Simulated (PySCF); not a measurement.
# RuCl4+: ligand-field states

What do calculations give for the ligand-field states of RuCl4+?

Programs: PySCF 2.14.0, with routines of our own; each step states its level. All values are computed. Atoms count from 0.

## 1. The system as given

5 atoms, charge 1, states of the metal's open shell are computed; geometry from: model geometry, bond lengths from ionic radii.

## 2. Ligand-field states: state-averaged CASSCF

What the job is given:

```
{"job": {"kind": "lf", "basis": {"metal": "x2c-TZVPall", "ligand": "x2c-SVPall"}, "nevpt": true}, "charge": 1, "metal": "Ru", "open_shell": "d3"}
Ru     0.000000     0.000000     0.000000
Cl     1.244190     1.244190     1.244190
Cl    -1.244190    -1.244190     1.244190
Cl    -1.244190     1.244190    -1.244190
Cl     1.244190    -1.244190    -1.244190
```

Level: state-averaged CASSCF of the metal d shell, SC-NEVPT2 on the averaged canonical orbitals, state-interaction spin-orbit coupling.

Started as:

```bash
OMP_NUM_THREADS=1 python lf_run.py task.json out
```

This one command runs all jobs of the session in turn.

Standard output:

```text
basis functions 135, electrons 111, active (3e, 5o)
stage 1: DIIS on the effective Fock matrix, level shift 0.30
cycle   1  E = -6369.6824686366  dE = -6.370e+03  max|g| = 8.058e-01
cycle   2  E = -6368.6547137977  dE =  1.028e+00  max|g| = 5.993e-01
cycle   3  E = -6370.0212767844  dE = -1.367e+00  max|g| = 5.219e-01
cycle   4  E = -6368.5143157350  dE =  1.507e+00  max|g| = 7.110e-01
cycle   5  E = -6365.2990476079  dE =  3.215e+00  max|g| = 1.930e+00
cycle   6  E = -6365.5255910472  dE = -2.265e-01  max|g| = 1.771e+00
cycle   7  E = -6367.2508629150  dE = -1.725e+00  max|g| = 1.450e+00
cycle   8  E = -6368.5480319817  dE = -1.297e+00  max|g| = 1.360e+00
cycle   9  E = -6369.2187764184  dE = -6.707e-01  max|g| = 1.196e+00
cycle  10  E = -6369.7844939034  dE = -5.657e-01  max|g| = 9.496e-01
cycle  11  E = -6370.1348597146  dE = -3.504e-01  max|g| = 7.422e-01
cycle  12  E = -6370.3048486214  dE = -1.700e-01  max|g| = 5.733e-01
cycle  13  E = -6370.4081617135  dE = -1.033e-01  max|g| = 4.428e-01
cycle  14  E = -6370.5236733308  dE = -1.155e-01  max|g| = 2.526e-01
cycle  15  E = -6370.5602782588  dE = -3.660e-02  max|g| = 1.200e-01
stage 2: quasi-Newton rotations from the point of smallest gradient
cycle  18  E = -6370.5725779187  dE = -1.230e-02  max|g| = 2.060e-02
cycle  19  E = -6370.5733444187  dE = -7.665e-04  max|g| = 5.155e-03
cycle  20  E = -6370.5734883229  dE = -1.439e-04  max|g| = 2.417e-03
cycle  21  E = -6370.5735130665  dE = -2.474e-05  max|g| = 1.083e-03
cycle  22  E = -6370.5735218748  dE = -8.808e-06  max|g| = 3.321e-04
cycle  23  E = -6370.5735224086  dE = -5.338e-07  max|g| = 1.309e-04
cycle  24  E = -6370.5735224725  dE = -6.388e-08  max|g| = 3.125e-05
cycle  25  E = -6370.5735224782  dE = -5.718e-09  max|g| = 1.260e-05
cycle  26  E = -6370.5735224789  dE = -7.203e-10  max|g| = 4.817e-06
converged average energy = -6370.5735224789

 mult deg   label        CASSCF/cm-1   NEVPT2/cm-1
   2   2   2E                  0.0           0.0
   4   3   4T1              3559.6        5739.6
   2   3   2T1             11541.0       11740.9
   2   3   2T2             12845.6       13114.3
   2   3   2T1             15308.1       14167.5
   4   3   4T2             17041.1       18675.6
   2   3   2T2             20831.3       19587.4
   4   3   4T1             22886.9       21187.3
   2   1   2A1             22981.6       22937.9
   2   2   2E              25639.8       24236.1
   2   3   2T1             27014.8       24951.1
   2   3   2T2             29034.9       25287.5
   2   3   2T1             31014.9       26978.5
   2   1   2A2             30650.1       26983.2
   2   3   2T2             31096.0       27153.2
   4   1   4A2             31815.3       31637.7
   2   2   2E              36316.1       31884.9
   2   3   2T1             40982.2       35573.7
   2   2   2E              47886.2       36534.3
   2   3   2T2             51575.0       39198.7

spin-orbit levels / cm-1
      0.00  x4  2E 0.97
   5700.11  x2  4T1 1.00
   5783.62  x4  4T1 0.97
   6092.48  x4  4T1 0.99
   6320.90  x2  4T1 0.99
  11752.75  x2  2T1 0.99
  11958.66  x4  2T1 0.97
  13092.81  x2  2T2 0.98
  13234.95  x4  2T2 0.92 4T2 0.03
  14186.23  x2  2T1 0.98
  14329.16  x4  2T1 0.94
  18907.53  x2  4T2 0.98
  19013.11  x4  4T2 0.98
  19026.95  x2  4T2 0.99
  19028.76  x4  4T2 0.96
  19696.45  x4  2T2 0.94 4T1 0.04
  19729.33  x2  2T2 0.90 4T1 0.09
  21180.65  x2  4T1 0.99
  21420.58  x4  4T1 0.97
  21681.84  x4  4T1 0.95 2T2 0.04
```

It took 14 s on 1 thread of Arm Neoverse V2, shared host; peak memory 0.34 GiB.

Warnings kept with the result: an active orbital is not mainly the metal shell.

An active orbital is only 53 % metal, under the run's own bar for a metal shell, so levels, ζ, ground spin and magnetism of this run may not be those of the metal's shell and are not read here.

## 3. Ligand-field states: state-averaged CASSCF (angle to the S4 axis at 45°)

What the job is given:

```
{"job": {"kind": "lf", "basis": {"metal": "x2c-TZVPall", "ligand": "x2c-SVPall"}, "nevpt": true, "reuse": true}, "charge": 1, "metal": "Ru", "open_shell": "d3"}
Ru     0.000000     0.000000     0.000000
Cl     1.077500     1.077500     1.523815
Cl    -1.077500    -1.077500     1.523815
Cl    -1.077500     1.077500    -1.523815
Cl     1.077500    -1.077500    -1.523815
```

With the program's defaults for keys left out, this is: state-averaged CASSCF of the metal d shell, SC-NEVPT2 on the averaged canonical orbitals, state-interaction spin-orbit coupling.

Standard output:

```text
basis functions 135, electrons 111, active (3e, 5o)
start from the orbitals of the previous structure
stage 1: DIIS on the effective Fock matrix, level shift 0.30
cycle   1  E = -6367.5678567150  dE = -6.368e+03  max|g| = 7.234e+00
cycle   2  E = -6370.2492629400  dE = -2.681e+00  max|g| = 7.411e-01
cycle   3  E = -6370.4882257997  dE = -2.390e-01  max|g| = 1.949e-01
cycle   4  E = -6369.1383624941  dE =  1.350e+00  max|g| = 5.207e-01
cycle   5  E = -6369.1226592567  dE =  1.570e-02  max|g| = 5.848e-01
cycle   6  E = -6369.2588760652  dE = -1.362e-01  max|g| = 4.199e-01
cycle   7  E = -6369.6610558379  dE = -4.022e-01  max|g| = 4.386e-01
cycle   8  E = -6369.9826666760  dE = -3.216e-01  max|g| = 5.823e-01
cycle   9  E = -6370.3225283093  dE = -3.399e-01  max|g| = 4.267e-01
cycle  10  E = -6370.4598792171  dE = -1.374e-01  max|g| = 2.850e-01
cycle  11  E = -6370.5102407711  dE = -5.036e-02  max|g| = 1.748e-01
cycle  12  E = -6370.5254842934  dE = -1.524e-02  max|g| = 1.237e-01
cycle  13  E = -6370.5312640411  dE = -5.780e-03  max|g| = 1.146e-01
cycle  14  E = -6370.5370757534  dE = -5.812e-03  max|g| = 8.749e-02
cycle  15  E = -6370.5421096096  dE = -5.034e-03  max|g| = 4.843e-02
stage 2: quasi-Newton rotations from the point of smallest gradient
cycle  17  E = -6370.5437039033  dE = -1.594e-03  max|g| = 4.684e-02
cycle  18  E = -6370.5452192819  dE = -1.515e-03  max|g| = 2.153e-02
cycle  19  E = -6370.5456242641  dE = -4.050e-04  max|g| = 3.631e-03
cycle  20  E = -6370.5456410400  dE = -1.678e-05  max|g| = 1.452e-03
cycle  21  E = -6370.5456468471  dE = -5.807e-06  max|g| = 1.046e-03
cycle  22  E = -6370.5456484507  dE = -1.604e-06  max|g| = 3.431e-04
cycle  23  E = -6370.5456486700  dE = -2.193e-07  max|g| = 6.883e-05
cycle  24  E = -6370.5456486966  dE = -2.665e-08  max|g| = 2.842e-05
cycle  25  E = -6370.5456486998  dE = -3.141e-09  max|g| = 1.418e-05
cycle  26  E = -6370.5456487004  dE = -6.530e-10  max|g| = 4.195e-06
converged average energy = -6370.5456487004

 mult deg   label        CASSCF/cm-1   NEVPT2/cm-1
   4   1   4A2                 0.0           0.0
   2   1   2B1              4459.4         827.4
   2   1   2A1              2681.1        1545.6
   2   1   2A2              7990.6        6496.9
   2   1   2B2              9985.9        7474.9
   2   1   2A2             12448.3        9407.7
   4   2   4E              10787.3       11618.2
   2   1   2A1             15762.0       13365.9
   2   1   2B2             17452.9       14511.1
   4   2   4E              17480.5       17762.4
   2   2   2E              18594.8       18097.9
   2   1   2B1             21175.5       18360.1
   2   2   2E              19983.7       18482.1
   2   2   2E              21894.1       20072.0
   4   2   4E              23066.4       20368.7
   2   2   2E              25947.2       23330.4
   2   2   2E              27339.4       24170.0
   2   2   2E              32593.8       25679.2
   2   2   2E              31547.7       26232.2
   2   2   2E              29755.7       26624.3
   4   1   4B2             28538.6       29010.4
   4   1   4A2             35635.7       30860.9
   2   2   2E              40870.1       31812.6
   2   1   2A1             35331.8       33332.7
   2   1   2B1             39678.0       34532.4
   2   1   2A2             38780.5       34541.9
   4   1   4B1             36385.8       35088.4
   2   1   2B2             38940.7       35363.7
   2   1   2B2             42836.9       35794.5
   2   1   2A2             41656.7       37059.4
   2   1   2A1             44065.7       38106.5
   2   1   2A2             46778.9       38176.0
   2   1   2B1             43793.2       38225.1
   2   1   2B1             52368.6       40710.6
   2   1   2A1             55757.4       40719.9
   2   1   2B2             56811.7       42006.8
   2   2   2E              63407.0       49656.9

spin-orbit levels / cm-1
      0.00  x2  4A2 0.84 2A1 0.15
    413.89  x2  4A2 1.00
   1109.82  x2  2B1 0.98
   2228.69  x2  2A1 0.84 4A2 0.15
   6885.98  x2  2A2 0.99
   7842.66  x2  2B2 0.98
   9702.62  x2  2A2 0.96
  11729.96  x2  4E 0.98
  11922.51  x2  4E 0.99
  12101.37  x2  4E 0.99
  12275.54  x2  4E 0.98
  13941.45  x2  2A1 0.97
  14879.89  x2  2B2 0.97
  17602.27  x2  4E 0.53 2E 0.41 2E 0.05
  17661.86  x2  4E 0.68 2E 0.23 2E 0.07
  18164.71  x2  4E 0.96
  18423.53  x2  4E 0.98
  18627.74  x2  2E 0.65 2E 0.31
  18667.48  x2  2E 0.50 2E 0.24 4E 0.23
  18861.00  x2  2B1 0.87 2E 0.06 4E 0.04
  19082.86  x2  2E 0.63 4E 0.20 2E 0.07
  19229.66  x2  2E 0.40 4E 0.27 2E 0.20
  20045.51  x2  2E 0.52 4E 0.32 2E 0.06
  20106.02  x2  2E 0.61 4E 0.35
  20586.39  x2  4E 0.99
  21146.34  x2  4E 0.99
  21189.82  x2  4E 0.60 2E 0.38
  21383.10  x2  4E 0.60 2E 0.37
  23772.72  x2  2E 0.98
  23804.82  x2  2E 0.98
```

It took 11 s on 1 thread of Arm Neoverse V2, shared host; peak memory 0.34 GiB.

Warnings kept with the result: an active orbital is not mainly the metal shell.

An active orbital is only 51 % metal, under the run's own bar for a metal shell, so levels, ζ, ground spin and magnetism of this run may not be those of the metal's shell and are not read here.

## 4. Ligand-field states: state-averaged CASSCF (angle to the S4 axis at 50°)

What the job is given:

```
{"job": {"kind": "lf", "basis": {"metal": "x2c-TZVPall", "ligand": "x2c-SVPall"}, "nevpt": true, "reuse": true}, "charge": 1, "metal": "Ru", "open_shell": "d3"}
Ru     0.000000     0.000000     0.000000
Cl     1.167310     1.167310     1.385207
Cl    -1.167310    -1.167310     1.385207
Cl    -1.167310     1.167310    -1.385207
Cl     1.167310    -1.167310    -1.385207
```

With the program's defaults for keys left out, this is: state-averaged CASSCF of the metal d shell, SC-NEVPT2 on the averaged canonical orbitals, state-interaction spin-orbit coupling.

Standard output:

```text
basis functions 135, electrons 111, active (3e, 5o)
start from the orbitals of the previous structure
stage 1: DIIS on the effective Fock matrix, level shift 0.30
cycle   1  E = -6369.5577179214  dE = -6.370e+03  max|g| = 3.304e+00
cycle   2  E = -6370.4653399099  dE = -9.076e-01  max|g| = 4.621e-01
cycle   3  E = -6370.5485233870  dE = -8.318e-02  max|g| = 1.320e-01
cycle   4  E = -6369.6207999818  dE =  9.277e-01  max|g| = 3.537e-01
cycle   5  E = -6369.6397048741  dE = -1.890e-02  max|g| = 3.429e-01
cycle   6  E = -6369.7373755258  dE = -9.767e-02  max|g| = 2.287e-01
cycle   7  E = -6369.9279535784  dE = -1.906e-01  max|g| = 2.719e-01
cycle   8  E = -6370.1857133763  dE = -2.578e-01  max|g| = 4.645e-01
cycle   9  E = -6370.4656763662  dE = -2.800e-01  max|g| = 3.496e-01
cycle  10  E = -6370.5451991582  dE = -7.952e-02  max|g| = 1.649e-01
cycle  11  E = -6370.5574675975  dE = -1.227e-02  max|g| = 9.993e-02
cycle  12  E = -6370.5610940114  dE = -3.626e-03  max|g| = 7.237e-02
cycle  13  E = -6370.5636853378  dE = -2.591e-03  max|g| = 4.932e-02
cycle  14  E = -6370.5648160766  dE = -1.131e-03  max|g| = 4.748e-02
cycle  15  E = -6370.5662164299  dE = -1.400e-03  max|g| = 3.731e-02
stage 2: quasi-Newton rotations from the point of smallest gradient
cycle  18  E = -6370.5673866169  dE = -1.170e-03  max|g| = 1.080e-02
cycle  19  E = -6370.5676269915  dE = -2.404e-04  max|g| = 3.786e-03
cycle  20  E = -6370.5676615683  dE = -3.458e-05  max|g| = 7.222e-04
cycle  21  E = -6370.5676628025  dE = -1.234e-06  max|g| = 3.099e-04
cycle  22  E = -6370.5676630185  dE = -2.160e-07  max|g| = 8.509e-05
cycle  23  E = -6370.5676630402  dE = -2.171e-08  max|g| = 4.631e-05
cycle  24  E = -6370.5676630469  dE = -6.698e-09  max|g| = 2.252e-05
cycle  25  E = -6370.5676630481  dE = -1.223e-09  max|g| = 7.459e-06
converged average energy = -6370.5676630481

 mult deg   label        CASSCF/cm-1   NEVPT2/cm-1
   2   1   2A1                 0.0           0.0
   2   1   2B1               941.9         232.7
   4   1   4A2               409.9        2349.9
   4   2   4E               5825.9        7905.6
   2   1   2A2              8353.8        8539.8
   2   1   2B2             10154.0        9939.8
   2   1   2A2             12543.0       11130.4
   2   2   2E              13791.1       13935.5
   2   2   2E              14909.3       15039.1
   2   2   2E              17325.5       16275.6
   2   1   2B2             17860.0       16289.4
   4   2   4E              15856.1       17477.0
   2   1   2A1             18908.0       18377.3
   4   2   4E              21378.4       19848.0
   2   2   2E              22448.1       21393.9
   2   1   2B1             24010.9       21931.6
   4   1   4B2             21086.7       22587.3
   2   2   2E              25677.2       23773.5
   2   2   2E              28790.0       25038.9
   4   1   4A2             27878.7       25362.1
   2   2   2E              29562.2       25473.5
   2   2   2E              29869.4       25600.0
   2   1   2A1             28181.3       27264.1
   2   1   2A2             31291.5       28702.0
   2   1   2B1             32606.5       29156.4
   2   1   2B2             32099.6       29201.5
   2   1   2B2             35597.3       30902.0
   2   1   2A2             35042.3       31201.4
   4   1   4B1             32494.9       32300.2
   2   1   2B1             37782.5       33391.3
   2   2   2E              39936.9       33485.0
   2   1   2A1             38691.7       34339.5
   2   1   2A2             41965.6       35920.7
   2   1   2B1             48116.3       37380.1
   2   1   2A1             49931.4       37485.1
   2   1   2B2             52435.1       39632.6
   2   2   2E              54537.2       42680.0

spin-orbit levels / cm-1
      0.00  x2  2A1 0.90 4A2 0.09
    397.70  x2  2B1 0.98
   2669.56  x2  4A2 1.00
   2864.04  x2  4A2 0.90 2A1 0.09
   7996.80  x2  4E 0.98
   8155.76  x2  4E 0.99
   8285.85  x2  4E 0.94 2A2 0.06
   8436.97  x2  4E 0.90 2A2 0.09
   8913.29  x2  2A2 0.85 4E 0.14
  10189.51  x2  2B2 0.98
  11363.88  x2  2A2 0.98
  14047.41  x2  2E 0.96
  14294.23  x2  2E 0.96
  15111.01  x2  2E 0.94 4E 0.04
  15295.01  x2  2E 0.92 4E 0.03
  16381.84  x2  2E 0.54 2B2 0.38 4E 0.03
  16398.42  x2  2E 0.93
  16712.79  x2  2B2 0.58 2E 0.39
  17850.89  x2  4E 0.98
  17963.65  x2  4E 0.97
  18019.32  x2  4E 0.92 2E 0.04
  18057.98  x2  4E 0.92 2E 0.04
  18809.44  x2  2A1 0.96
  20046.68  x2  4E 0.99
  20230.43  x2  4E 0.95
  20355.43  x2  4E 0.94
  20494.89  x2  4E 0.98
  21742.79  x2  2E 0.97
  21757.29  x2  2E 0.96
  22324.47  x2  2B1 0.98
```

It took 10 s on 1 thread of Arm Neoverse V2, shared host; peak memory 0.34 GiB.

Warnings kept with the result: an active orbital is not mainly the metal shell.

An active orbital is only 52 % metal, under the run's own bar for a metal shell, so levels, ζ, ground spin and magnetism of this run may not be those of the metal's shell and are not read here.

(Continued in part 2 of 3.)
